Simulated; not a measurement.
# ReW3: candidate structures, part 2 of 3

2 trial structures of ReW3 are relaxed, then compared.

DFT PBE, scalar-relativistic, plane waves, PAW.

### 6 A loose first relaxation (candidate B)

input.yaml reads:

```yaml
crystal:
  lattice:
    - [4.1402290772, 0.0, 0.0]
    - [-2.0701145386, 3.5855435584, 0.0]
    - [0.0, 0.0, 4.369582155]
  atoms:
    - { symbol: Re, position: [0.0, 0.0, 0.0] }
    - { symbol: W, position: [0.0, 0.0, 0.5] }
    - { symbol: W, position: [0.3333333333, 0.6666666667, 0.0] }
    - { symbol: W, position: [0.6666666667, 0.3333333333, 0.0] }
basis:
  ecutwfc: 420
kpoints:
  mp_grid: { grid: [6, 6, 4] }
hamiltonian:
  xc: pbe
scf:
  occupations: { method: gaussian, width: 0.1 }
  lower_state_search: "off"
output:
  forces: true
  stress: true
  eigenvalues: true
relax:
  adjacent_minimum: "off"
  f_tol: 0.04
  max_steps: 70
  cell: { stress_tol: 0.4 }
```

Command:

```
$ dft run input.yaml --threads 1 --pin off --max-ram 2560MiB --backend cpu --events-out ev --progress --plain --runs-dir out
```

What it wrote:

```text
Warning: RAYON_NUM_THREADS=1 ignored (pool sized by the plan → 1); use --threads N
Engine: dft, aarch64-unknown-linux-gnu
Pseudopotentials: kind: paw
Pseudopotential: Re, paw, valence charge 15, recommended cutoff 420 eV (normal), Re.paw
Pseudopotential: W, paw, valence charge 14, recommended cutoff 420 eV (normal), W.paw
Functional definition: PBE
  parameter kappa = 0.804
  parameter beta = 0.06672455060314922
  exchange = pbe_x(kappa = kappa, mu = beta*pi^2/3)
  correlation = pbe_c(beta = beta)
Crystal: 4 atoms, lattice volume = 64.866 Å³
Basis set: ecut = 420 eV, 1239 PW (Γ), exchange–correlation on 60×60×60 points (8 copies of the dense FFT grid, shifted against one another)
Bands: 35, of which v1, the nominal top of the filled ones, is band 29 counted from 1 (28 counted from 0)
Symmetry: 24 space group operations
Space group: P6/mmm (ITA 191), of the structure as read, at distance tolerance 4.0e-5 Å
k-points: 21 of 144
Non-local potential: Re, projectors of the file, l = 0: 3, l = 1: 2, l = 2: 2, l = 3: 1
Non-local potential: W, projectors of the file, l = 0: 3, l = 1: 2, l = 2: 2, l = 3: 1
PAW form: soft (Blöchl's): semilocal exchange-correlation on the pseudo side does not see the compensation charge
PAW one-centre angular grid: Re, 590 points (default); XC on 64 Gauss nodes
PAW one-centre angular grid: W, 590 points (default); XC on 64 Gauss nodes
Initial density: superposition of atomic densities (neutral atoms: chi_scale 0, normalization atom), corrected by the library's trained network
Initial wavefunctions: pseudopotential atomic-orbital guess
Functional: x = pbe(κ = 0.804, μ = 0.2195149727645171), c = pbe(β = 0.06672455060314922)
SCF iter   1: F=—  HF=-42009.172979 eV  |F-HF|=—  |Δ(HF+E_count)|=         —  Δρ=1.87e-2  dr2=3.17e-1  ethr=1.77e-3  ⟨swp⟩=6.1  Hψ=2783  notcnv=0
preconditioner: auto → Kerker (q_TF=auto, 2.670 Å⁻¹)  [metal: Δε(μ)=0.039 eV  Ē_g=5.853 eV  σ=0.100 eV  W_gap=0.21  n_scr=20 (ndim 8)  ℏωp=23.1 eV  f_vac=0.000  D(μ)=2.99/eV (n_scr^D=22)]
SCF iter   2: F=—  HF=-42009.147352 eV  |F-HF|=—  |Δ(HF+E_count)|=   2.56e-2  Δρ=1.02e-2  dr2=1.04e-1  ethr=5.57e-4  ⟨swp⟩=1.0  Hψ=903  notcnv=0
SCF iter   3: F=—  HF=-42009.133886 eV  |F-HF|=—  |Δ(HF+E_count)|=   1.35e-2  Δρ=1.04e-3  dr2=5.74e-4  ethr=1.82e-4  ⟨swp⟩=1.7  Hψ=785  notcnv=0
SCF iter   4: F=—  HF=-42009.133879 eV  |F-HF|=—  |Δ(HF+E_count)|=   7.16e-6  Δρ=2.81e-4  dr2=7.58e-5  ethr=1.01e-6  ⟨swp⟩=3.0  Hψ=1410  notcnv=0
SCF iter   5: F=—  HF=-42009.133874 eV  |F-HF|=—  |Δ(HF+E_count)|=   4.98e-6  Δρ=6.69e-5  dr2=5.00e-6  ethr=1.33e-7  ⟨swp⟩=2.0  Hψ=929  notcnv=0  defer=6
SCF iter   6: F=—  HF=-42009.133873 eV  |F-HF|=—  |Δ(HF+E_count)|=   9.19e-7  Δρ=2.10e-5  dr2=4.86e-7  ethr=8.77e-9  ⟨swp⟩=2.0  Hψ=891  notcnv=0  defer=6
SCF iter   7: F=-42009.133873 eV  HF=-42009.133873 eV  |F-HF|=3.87e-9  |Δ(HF+E_count)|=   6.92e-8  Δρ=5.92e-6  dr2=2.63e-8  ethr=1.75e-10  ⟨swp⟩=9.2  Hψ=3258  notcnv=0
SCF 1 converged in 7 iterations: F = -42009.133873 eV  dr2 = 2.63e-8
relax step   1: F+E_penalty+E_count = -42009.13387292 eV  Δ(F+E_penalty+E_count) = +0.000e0 eV  max|allowed force component| = 4.106e-17 eV/Å  Δτ_max = 0.0000 Å  P = +99.430 GPa  Ω = 64.866 Å³  (7 SCF iters, dr2 threshold 1.00e-7 eV, accepted)
Crystal: 4 atoms, lattice volume = 74.261 Å³
Basis set: ecut = 420 eV, 1461 PW (Γ), exchange–correlation on 60×60×60 points (8 copies of the dense FFT grid, shifted against one another)
Initial density: handed on by an earlier stage of this run
Initial wavefunctions: those handed on with the density
iter 1 solved again at ethr=2.97e-3 eV; its pass at ethr=3.10e-3 eV (dr2=1.69e0 eV) is discarded
SCF iter   1: F=—  HF=-42013.283841 eV  |F-HF|=—  |Δ(HF+E_count)|=         —  Δρ=2.57e-2  dr2=1.69e0  ethr=2.97e-3  ⟨swp⟩=1.0  Hψ=3883  notcnv=0
preconditioner: auto → Kerker (q_TF=auto, 2.611 Å⁻¹)  [metal: Δε(μ)=0.007 eV  Ē_g=4.969 eV  σ=0.100 eV  W_gap=0.04  n_scr=20 (ndim 8)  ℏωp=21.5 eV  f_vac=0.000  D(μ)=4.67/eV (n_scr^D=58)]
SCF iter   2: F=—  HF=-42013.173376 eV  |F-HF|=—  |Δ(HF+E_count)|=   1.10e-1  Δρ=1.33e-2  dr2=5.04e-1  ethr=2.97e-3  ⟨swp⟩=1.0  Hψ=735  notcnv=0
SCF iter   3: F=—  HF=-42013.111744 eV  |F-HF|=—  |Δ(HF+E_count)|=   6.16e-2  Δρ=3.06e-3  dr2=2.73e-2  ethr=8.84e-4  ⟨swp⟩=2.1  Hψ=901  notcnv=0
SCF iter   4: F=—  HF=-42013.106945 eV  |F-HF|=—  |Δ(HF+E_count)|=   4.80e-3  Δρ=1.06e-3  dr2=1.84e-3  ethr=4.79e-5  ⟨swp⟩=1.5  Hψ=914  notcnv=0  defer=1
SCF iter   5: F=—  HF=-42013.106882 eV  |F-HF|=—  |Δ(HF+E_count)|=   6.36e-5  Δρ=5.14e-4  dr2=4.53e-4  ethr=3.24e-6  ⟨swp⟩=1.7  Hψ=765  notcnv=0  defer=1
SCF iter   6: F=—  HF=-42013.106850 eV  |F-HF|=—  |Δ(HF+E_count)|=   3.19e-5  Δρ=9.67e-5  dr2=1.50e-5  ethr=7.95e-7  ⟨swp⟩=1.7  Hψ=816  notcnv=0  defer=1
SCF iter   7: F=—  HF=-42013.106840 eV  |F-HF|=—  |Δ(HF+E_count)|=   1.01e-5  Δρ=1.87e-5  dr2=2.86e-7  ethr=7.02e-10  ⟨swp⟩=7.9  Hψ=3500  notcnv=0
SCF iter   8: F=-42013.106840 eV  HF=-42013.106840 eV  |F-HF|=1.25e-8  |Δ(HF+E_count)|=   7.46e-8  Δρ=4.22e-6  dr2=2.39e-8  ethr=5.02e-10  ⟨swp⟩=2.9  Hψ=2436  notcnv=0
SCF 2 converged in 8 iterations: F = -42013.106840 eV  dr2 = 2.39e-8
relax step   2: F+E_penalty+E_count = -42013.10683990 eV  Δ(F+E_penalty+E_count) = -3.973e0 eV  max|allowed force component| = 1.850e-17 eV/Å  Δτ_max = 0.0000 Å  P = +41.007 GPa  Ω = 74.261 Å³  energy of the carried Pulay correction = -6.404e-3 eV  (8 SCF iters, dr2 threshold 4.00e-7 eV, accepted)
Crystal: 4 atoms, lattice volume = 82.696 Å³
Basis set: ecut = 420 eV, 1617 PW (Γ), exchange–correlation on 60×60×60 points (8 copies of the dense FFT grid, shifted against one another)
iter 1 solved again at ethr=1.83e-3 eV; its pass at ethr=3.10e-3 eV (dr2=1.04e0 eV) is discarded
SCF iter   1: F=—  HF=-42014.501284 eV  |F-HF|=—  |Δ(HF+E_count)|=         —  Δρ=1.90e-2  dr2=1.05e0  ethr=1.83e-3  ⟨swp⟩=1.0  Hψ=3515  notcnv=0
preconditioner: auto → Kerker (q_TF=auto, 2.564 Å⁻¹)  [metal: Δε(μ)=0.020 eV  Ē_g=4.398 eV  σ=0.100 eV  W_gap=0.11  n_scr=20 (ndim 8)  ℏωp=20.4 eV  f_vac=0.000  D(μ)=5.34/eV (n_scr^D=58)]
SCF iter   2: F=—  HF=-42014.432248 eV  |F-HF|=—  |Δ(HF+E_count)|=   6.90e-2  Δρ=9.46e-3  dr2=2.87e-1  ethr=1.83e-3  ⟨swp⟩=1.0  Hψ=735  notcnv=0
SCF iter   3: F=—  HF=-42014.399500 eV  |F-HF|=—  |Δ(HF+E_count)|=   3.27e-2  Δρ=2.02e-3  dr2=1.20e-2  ethr=5.04e-4  ⟨swp⟩=1.7  Hψ=760  notcnv=0
SCF iter   4: F=—  HF=-42014.397302 eV  |F-HF|=—  |Δ(HF+E_count)|=   2.20e-3  Δρ=8.41e-4  dr2=1.10e-3  ethr=2.10e-5  ⟨swp⟩=1.8  Hψ=926  notcnv=0  defer=1
SCF iter   5: F=—  HF=-42014.397259 eV  |F-HF|=—  |Δ(HF+E_count)|=   4.32e-5  Δρ=3.87e-4  dr2=2.81e-4  ethr=1.93e-6  ⟨swp⟩=1.3  Hψ=773  notcnv=0  defer=1
SCF iter   6: F=—  HF=-42014.397265 eV  |F-HF|=—  |Δ(HF+E_count)|=   6.83e-6  Δρ=6.19e-5  dr2=4.26e-6  ethr=4.92e-7  ⟨swp⟩=1.7  Hψ=774  notcnv=0  defer=1
SCF iter   7: F=-42014.397266 eV  HF=-42014.397266 eV  |F-HF|=7.37e-8  |Δ(HF+E_count)|=   4.17e-7  Δρ=1.57e-5  dr2=1.50e-7  ethr=7.02e-10  ⟨swp⟩=7.8  Hψ=3195  notcnv=0
SCF 3 converged in 7 iterations: F = -42014.397266 eV  dr2 = 1.50e-7
relax step   3: F+E_penalty+E_count = -42014.39726592 eV  Δ(F+E_penalty+E_count) = -1.290e0 eV  max|allowed force component| = 1.532e-17 eV/Å  Δτ_max = 0.0000 Å  P = +10.722 GPa  Ω = 82.696 Å³  energy of the carried Pulay correction = -1.145e-2 eV  (7 SCF iters, dr2 threshold 4.00e-7 eV, accepted)
[... 12 lines left out ...]
relax step   4: F+E_penalty+E_count = -42014.52789289 eV  Δ(F+E_penalty+E_count) = -1.306e-1 eV  max|allowed force component| = 2.486e-17 eV/Å  Δτ_max = 0.0000 Å  P = -1.500 GPa  Ω = 87.691 Å³  energy of the carried Pulay correction = -1.420e-2 eV  (7 SCF iters, dr2 threshold 4.00e-7 eV, accepted)
[... 12 lines left out ...]
relax step   5: F+E_penalty+E_count = -42014.53454120 eV  Δ(F+E_penalty+E_count) = -6.648e-3 eV  max|allowed force component| = 1.330e-17 eV/Å  Δτ_max = 0.0000 Å  P = +0.064 GPa  Ω = 87.024 Å³  energy of the carried Pulay correction = -1.383e-2 eV  (6 SCF iters, dr2 threshold 4.00e-7 eV, accepted)
[... 12 lines left out ...]
relax step   6: F+E_penalty+E_count = -42014.55738440 eV  Δ(F+E_penalty+E_count) = -2.284e-2 eV  max|allowed force component| = 1.677e-17 eV/Å  Δτ_max = 0.0000 Å  P = +0.409 GPa  Ω = 87.024 Å³  stress off target by 6.53e-1 GPa  SCF on the basis re-selected at this cell (its energy is not comparable with the rows above)  (6 SCF iters)
[... 13 lines left out ...]
relax step   7: F+E_penalty+E_count = -42014.55763733 eV  Δ(F+E_penalty+E_count) = -2.529e-4 eV  max|allowed force component| = 3.123e-17 eV/Å  Δτ_max = 0.0000 Å  P = +0.007 GPa  Ω = 87.227 Å³  energy of the carried Pulay correction = -8.630e-5 eV  (6 SCF iters, dr2 threshold 4.00e-7 eV, accepted)
iter 1 solved again at ethr=1.94e-7 eV; its pass at ethr=3.10e-3 eV (dr2=1.10e-4 eV) is discarded
SCF iter   1: F=—  HF=-42014.557732 eV  |F-HF|=—  |Δ(HF+E_count)|=         —  Δρ=2.17e-5  dr2=1.63e-8  ethr=1.94e-7  ⟨swp⟩=4.0  Hψ=4731  notcnv=0
eigensolver tolerance schedule: the retry pair's looser diagonalisation over-reported the residual by 6750.28 of it (diagonalisation noise at 0.73 of the residual, at the tolerance the schedule requests for it); recorded, not acted on — ethr = c·dr2/N_el stays at c = 1.0e-1
preconditioner: auto → Kerker (q_TF=auto, 2.542 Å⁻¹)  [metal: Δε(μ)=0.074 eV  Ē_g=4.183 eV  σ=0.100 eV  W_gap=0.37  n_scr=20 (ndim 8)  ℏωp=19.9 eV  f_vac=0.000  D(μ)=3.39/eV (n_scr^D=22)]
SCF iter   2: F=—  HF=-42014.557731 eV  |F-HF|=—  |Δ(HF+E_count)|=   9.17e-7  Δρ=1.11e-5  dr2=4.40e-9  ethr=2.87e-11  ⟨swp⟩=3.2  Hψ=1666  notcnv=0
iter 3 did not close the SCF: its close was put off for the readings that it lacked (scf_convergence_deferred on its scf_iter line)
SCF iter   3: F=-42014.557732 eV  HF=-42014.557732 eV  |F-HF|=9.17e-10  |Δ(HF+E_count)|=   5.97e-7  Δρ=6.02e-7  dr2=2.00e-10  ethr=7.73e-12  ⟨swp⟩=2.1  Hψ=1228  notcnv=0
iter 4 did not close the SCF: its close was put off for the readings that it lacked (scf_convergence_deferred on its scf_iter line)
SCF iter   4: F=-42014.557732 eV  HF=-42014.557732 eV  |F-HF|=4.37e-11  |Δ(HF+E_count)|=  9.46e-10  Δρ=2.08e-7  dr2=5.52e-11  ethr=1.00e-12  ⟨swp⟩=1.0  Hψ=735  notcnv=0
iter 5 did not close the SCF: its close was put off for the readings that it lacked (scf_convergence_deferred on its scf_iter line)
SCF iter   5: F=-42014.557732 eV  HF=-42014.557732 eV  |F-HF|=2.18e-11  |Δ(HF+E_count)|=  2.91e-11  Δρ=5.22e-8  dr2=4.46e-12  ethr=1.00e-12  ⟨swp⟩=1.0  Hψ=735  notcnv=0
iter 6 did not close the SCF: its close was put off for the readings that it lacked (scf_convergence_deferred on its scf_iter line)
SCF iter   6: F=-42014.557732 eV  HF=-42014.557732 eV  |F-HF|=7.28e-12  |Δ(HF+E_count)|=  2.18e-11  Δρ=1.41e-8  dr2=2.32e-13  ethr=1.00e-12  ⟨swp⟩=1.0  Hψ=735  notcnv=0
SCF iter   7: F=-42014.557732 eV  HF=-42014.557732 eV  |F-HF|=7.28e-12  |Δ(HF+E_count)|=    0.00e0  Δρ=4.02e-9  dr2=2.60e-14  ethr=1.00e-12  ⟨swp⟩=1.1  Hψ=1586  notcnv=0
SCF 8 converged in 7 iterations: F = -42014.557732 eV  dr2 = 2.60e-14
relax step   8: F+E_penalty+E_count = -42014.55773175 eV  Δ(F+E_penalty+E_count) = -9.442e-5 eV  max|allowed force component| = 3.701e-17 eV/Å  Δτ_max = 0.0000 Å  P = +0.007 GPa  Ω = 87.227 Å³  stress off target by 3.04e-2 GPa  SCF on the basis re-selected at this cell (its energy is not comparable with the rows above)  (7 SCF iters)
basis re-selected at this cell: Δ(F+E_penalty+E_count) = -9.442e-5 eV, ΔP = -0.001 GPa vs the last step (what re-selecting the basis moved, of the pressure what is left beyond the Pulay correction that the steps carried, after the strain that the cell walked since its last selection, with what the two solves' SCF thresholds leave and, on support functions, any second-order correction that the steps lacked; it is no measure of the basis error at this ecutwfc). This SCF's stress stands 3.04e-2 GPa from its target on what of the cell is left free (relax.cell.stress_tol is 4.00e-1 GPa) and its largest allowed force component is 3.70e-17 eV/Å (relax.f_tol is 4.00e-2 eV/Å): within both
SCF converged after 7 iterations
Free energy (F): -42014.557732 eV
Harris-Foulkes:  -42014.557732 eV  (|F-HF|=7.28e-12)
Internal energy: -42014.540775 eV  (E = F + TS)
E sigma→0 (E₀):  -42014.549253 eV
Entropy (-TS):   -0.016957 eV (-4.239 meV/atom)
Fermi energy:    15.219006 eV
--- Per-component energies (eV) ---
  E_band       = -746.891968
  E_kinetic    = 1883.956662
  E_local      = -4739.066908  (includes V_loc(G=0)·N_el)
  E_nonlocal   = 56.165277
  E_hartree    = 1791.533018
  E_xc         = -1197.133371
  E_vxc        = -1010.195114  (∫ρ·V_xc dr)
  E_paw        = -34348.166849  (= ΣΔE_a)
  E_vpaw       = -520.817689  (= ΣTr[D̂ρ^β])
  E_aug_tail   = -0.000241  (compensation charges beyond the density's cutoff)
  E_ewald      = -5461.828362
  E_smearing   = -0.016957  (= −TS)
  E_closure    = 0.000000  (closes the sum)
  Σ components = -42014.557732   (vs F -42014.557732, Δ=0.00e0)
--- Forces (eV/Å), atoms counted from 1 ---
  atom   1  Re     0.00000000    -0.00000000     0.00000000
  atom   2  W      0.00000000    -0.00000000     0.00000000
  atom   3  W      0.00000000    -0.00000000    -0.00000000
  atom   4  W     -0.00000000     0.00000000     0.00000000
  max |Σ_I F_I| component: 1.16e-18 eV/Å
--- Stress (GPa, compression-positive) ---
       -0.005395       0.000000      -0.000000
       -0.000000      -0.005395       0.000000
       -0.000000       0.000000       0.030428
  P = ⅓ Tr σ = 0.0065 GPa (0.065 kbar)
--- Band table (eV; the first three rows and the last of 21) ---
  k-point 0: bands = ["-64.4650", "-59.1568", "-58.7536", "-58.6175", "-26.9583", "-26.4792", "-26.4792", "-23.3778", "-23.3778", "-23.2889", "-23.2889", "-23.2010", "-23.0068", "-22.9644", "-22.4084", "-22.4084", "7.1324", "9.9792", "11.1775", "11.1775", "12.0206", "13.0778", "13.0778", "13.7510", "13.7510", "13.7555", "13.7555", "14.7546", "14.7546", "15.6287", "15.6287", "16.0707", "16.0877", "17.7892", "17.7892"]
  k-point 1: bands = ["-64.4641", "-59.1586", "-58.7536", "-58.6174", "-26.8111", "-26.4767", "-26.4767", "-23.3822", "-23.3822", "-23.2888", "-23.2888", "-23.2016", "-23.1791", "-23.0071", "-22.4084", "-22.4084", "7.4659", "10.7103", "11.6603", "11.6603", "12.3337", "13.0032", "13.0032", "13.5938", "13.5938", "13.6260", "13.6260", "14.7657", "14.7657", "14.8114", "15.9248", "15.9248", "16.3713", "17.0056", "17.0056"]
  k-point 2: bands = ["-64.4632", "-59.1605", "-58.7536", "-58.6174", "-26.6459", "-26.4743", "-26.4743", "-23.4109", "-23.3867", "-23.3867", "-23.2887", "-23.2887", "-23.2021", "-23.0074", "-22.4084", "-22.4084", "7.7953", "11.3761", "12.6713", "12.6713", "12.9144", "12.9144", "12.9451", "12.9451", "13.1515", "13.5520", "13.5520", "14.7729", "14.7729", "14.8427", "15.7890", "16.1339", "16.1339", "16.1848", "16.1848"]
  k-point 20: bands = ["-64.4624", "-59.1604", "-58.6868", "-58.6868", "-26.6422", "-26.4639", "-26.4639", "-23.4361", "-23.3917", "-23.3917", "-23.3638", "-23.1048", "-23.1048", "-22.8245", "-22.8245", "-22.3702", "10.1909", "10.1909", "10.2001", "11.5355", "11.6976", "11.6976", "13.0263", "13.0263", "14.0637", "14.8845", "14.8845", "15.1837", "15.3947", "15.8242", "15.8242", "16.9985", "16.9985", "17.0805", "17.5195"]
--- Relaxed structure (6 steps of the walk, 6 accepted, 2 SCFs on fresh bases) ---
  F+E_penalty+E_count = -42014.55773175 eV   max|allowed force component| = 3.701e-17 eV/Å   (the final SCF, on the basis selected at the relaxed cell)
  cell:  # Å, volume = 87.2271 Å³
    - [4.576055913180101, 7.555697763187392e-33, -1.5784696423203526e-17]
    - [-2.2880279565900503, 3.962980669951965, 7.892348211601759e-18]
    - [-1.6659109079783594e-17, -5.0267259507233325e-33, 4.8099236452057195]
  atoms:
    - { symbol: Re, position: [-4.940064002833033e-34, 7.413616695447617e-35, 2.967364920549937e-67] }
    - { symbol: W, position: [-3.851859888774472e-34, 1.3568317348272053e-34, 0.49999999999999994] }
    - { symbol: W, position: [0.3333333333333333, 0.6666666666666667, 1.205277757010511e-34] }
    - { symbol: W, position: [0.6666666666666667, 0.3333333333333333, -1.925929944387236e-34] }
```

It took 28 s on 1 thread of Arm Neoverse V1, shared host; peak memory 0.38 GiB.

Relaxation path:

| step | energy from step 1 (eV/cell) | largest force component (eV/Å) | pressure (GPa) | volume (Å³) |
| --- | --- | --- | --- | --- |
| 1 | 0.0000 | 0.0000 | 99.43 | 64.87 |
| 2 | -3.9730 | 0.0000 | 41.01 | 74.26 |
| 3 | -5.2634 | 0.0000 | 10.72 | 82.70 |
| 4 | -5.3940 | 0.0000 | -1.50 | 87.69 |
| 5 | -5.4007 | 0.0000 | 0.06 | 87.02 |
| 6 | -5.4235 | 0.0000 | 0.41 | 87.02 |
| 7 | -5.4238 | 0.0000 | 0.01 | 87.23 |
| 8 | -5.4239 | 0.0000 | 0.01 | 87.23 |

Step 1 is the start. Steps 6, 8 each repeat the geometry before them on a plane-wave basis chosen anew, so the energy can jump there without any move.

|  | before | after | change |
| --- | --- | --- | --- |
| a (Å) | 4.140 | 4.576 | +10.5 % |
| b (Å) | 4.140 | 4.576 | +10.5 % |
| c (Å) | 4.370 | 4.810 | +10.1 % |
| volume (Å³/atom) | 16.22 | 21.81 | +34.5 % |
| shortest distance (Å) | 2.185 | 2.405 | +10.1 % |
| space group (0.01 Å) | P6/mmm | P6/mmm | same |

Forces and stress were held to the start's 24 operations: a distortion of lower symmetry was not tested.

[end of part 2 of 3]
